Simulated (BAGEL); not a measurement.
# NBrO (SMILES O=NBr): HF/STO-3G (density fitting with qzvpp-jkfit)

What is the vertical singlet–triplet gap of NBrO at HF/STO-3G (density fitting with qzvpp-jkfit)? 

Program for the calculation: BAGEL 1.2.2.

5 further runs of the same task are left out: 5 that didn't finish.

### Step 1. Starting point

NBrO has 3 atoms, charge 0, and is taken as a singlet. SMILES: `O=NBr`. The shape is that of a GFN2-xTB optimisation.

Bond lengths: O1–N2 1.157 Å, N2–Br3 1.983 Å. Angles: O1–N2–Br3 116.9°.

### Step 2. The energy at HF/STO-3G (density fitting with qzvpp-jkfit)

hf.json

```json
{ "bagel" : [

{
  "title" : "molecule",
  "basis" : "sto-3g",
  "df_basis" : "qzvpp-jkfit",
  "angstrom" : true,
  "geometry" : [
    { "atom" : "O", "xyz" : [    0.940720,   -0.638530,    0.448830 ] },
    { "atom" : "N", "xyz" : [   -0.074760,   -0.582070,   -0.103500 ] },
    { "atom" : "Br", "xyz" : [   -0.865960,    1.220600,   -0.345330 ] }
  ]
},
{
  "title" : "hf"
},
{
  "title" : "print",
  "file" : "orbitals.molden",
  "orbitals" : true
}

]}
```

Launch:

```console
$ BAGEL_NUM_THREADS=1 BAGEL hf.json > hf.out
```

Log:

```text
* using 1 threads per process

  ===============================================================
  ===============================================================

  *** Geometry ***

  { "atom" : "O", "xyz" : [      1.777703,     -1.206647,      0.848166 ] },
  { "atom" : "N", "xyz" : [     -0.141276,     -1.099953,     -0.195587 ] },
  { "atom" : "Br", "xyz" : [     -1.636427,      2.306600,     -0.652579 ] },

  Number of auxiliary basis functions:      420

  Since a DF basis is specified, we compute 2- and 3-index integrals:
    o Being stored without compression. Storage requirement is 0.003 GB

  Number of basis functions:       28
  Number of electrons      :       50

    * METHOD: MOLECULE                             0.08

  *** RHF ***

  === Nuclear Repulsion ===
   145.6188358297

      * DIIS with orbital gradients will be used.

  === RHF iteration (sto-3g) ===
      0      -2672.05884672          0.01760405           0.01
      1      -2672.13603727          0.01023729           0.01
      2      -2672.15509147          0.00213060           0.01
      3      -2672.15749136          0.00106001           0.01
      4      -2672.15878998          0.00022711           0.01
      5      -2672.15882154          0.00007611           0.04
      6      -2672.15882499          0.00002529           0.01
      7      -2672.15882536          0.00000345           0.02
      8      -2672.15882537          0.00000103           0.01
      9      -2672.15882537          0.00000043           0.01
     10      -2672.15882537          0.00000008           0.05
     11      -2672.15882537          0.00000003           0.01
     12      -2672.15882537          0.00000001           0.02
    * SCF iteration converged.

    * Permanent dipole moment:
           (   -0.253647,     0.199482,    -0.118091) a.u.

    * METHOD: HF                                   0.36

    * METHOD: PRINT                                0.00

  ===============================================================
```

It took 0.66 s on 1 thread of AMD EPYC 9R45 (Zen 5), shared host.

### Step 3. The triplet at the same level

calc.json

```json
{ "bagel" : [

{
  "title" : "molecule",
  "basis" : "sto-3g",
  "df_basis" : "qzvpp-jkfit",
  "angstrom" : true,
  "geometry" : [
    { "atom" : "O", "xyz" : [    0.940720,   -0.638530,    0.448830 ] },
    { "atom" : "N", "xyz" : [   -0.074760,   -0.582070,   -0.103500 ] },
    { "atom" : "Br", "xyz" : [   -0.865960,    1.220600,   -0.345330 ] }
  ]
},
{
  "title" : "uhf",
  "nopen" : 2
},
{
  "title" : "print",
  "file" : "orbitals.molden",
  "orbitals" : true
}

]}
```

Launch:

```console
$ BAGEL_NUM_THREADS=1 BAGEL calc.json > calc.out
```

Log:

```text
* using 1 threads per process

  ===============================================================
  ===============================================================

  *** Geometry ***

  { "atom" : "O", "xyz" : [      1.777703,     -1.206647,      0.848166 ] },
  { "atom" : "N", "xyz" : [     -0.141276,     -1.099953,     -0.195587 ] },
  { "atom" : "Br", "xyz" : [     -1.636427,      2.306600,     -0.652579 ] },

  Number of auxiliary basis functions:      420

  Since a DF basis is specified, we compute 2- and 3-index integrals:
    o Being stored without compression. Storage requirement is 0.003 GB

  Number of basis functions:       28
  Number of electrons      :       50

    * METHOD: MOLECULE                             0.09

  *** Open-shell HF ***

  === Nuclear Repulsion ===
   145.6188358297

      * DIIS with orbital gradients will be used.

  === UHF iteration (sto-3g) ===
      0      -2672.09959641          0.02013446           0.02
      1      -2672.13176686          0.01002262           0.02
      2      -2672.13841693          0.00593878           0.02
      3      -2672.14125787          0.00104803           0.02
      4      -2672.14272782          0.00089256           0.03
      5      -2672.14387839          0.00063490           0.02
      6      -2672.14437038          0.00037791           0.02
      7      -2672.14448785          0.00019464           0.02
      8      -2672.14451764          0.00007884           0.03
      9      -2672.14452200          0.00003671           0.03
     10      -2672.14452309          0.00001521           0.03
     11      -2672.14452338          0.00000556           0.03
     12      -2672.14452340          0.00000345           0.02
     13      -2672.14452341          0.00000125           0.02
     14      -2672.14452341          0.00000063           0.02
     15      -2672.14452341          0.00000036           0.02
     16      -2672.14452342          0.00000017           0.02
     17      -2672.14452342          0.00000010           0.02
     18      -2672.14452342          0.00000004           0.02
     19      -2672.14452342          0.00000002           0.02
     20      -2672.14452342          0.00000001           0.02
     21      -2672.14452342          0.00000001           0.02
    * SCF iteration converged.

    * S^2 (UHF) is 2.0881

    * Permanent dipole moment:
           (   -0.084878,    -0.125586,    -0.060133) a.u.

    * METHOD: UHF                                  0.58

    * METHOD: PRINT                                0.00

  ===============================================================
```

It took 0.89 s on 1 thread of AMD EPYC 9R45 (Zen 5), shared host.

### Step 4. Results

At HF/STO-3G (density fitting with qzvpp-jkfit):

```
                                        quantity           value
                           singlet: total energy  -2672.15883 Eh
                          singlet: dipole moment          0.87 D
                            singlet: HOMO energy        -8.29 eV
                            singlet: LUMO energy         4.96 eV
                          singlet: HOMO–LUMO gap        13.25 eV
                           triplet: total energy  -2672.14452 Eh
                          triplet: dipole moment          0.41 D
                                   triplet: ⟨S²⟩           2.088
vertical energy of the triplet above the singlet        0.389 eV
```

At this shape the triplet lies 0.39 eV (9.0 kcal/mol) above the singlet. In a minimal basis such a difference can be off by several eV, whatever the method.
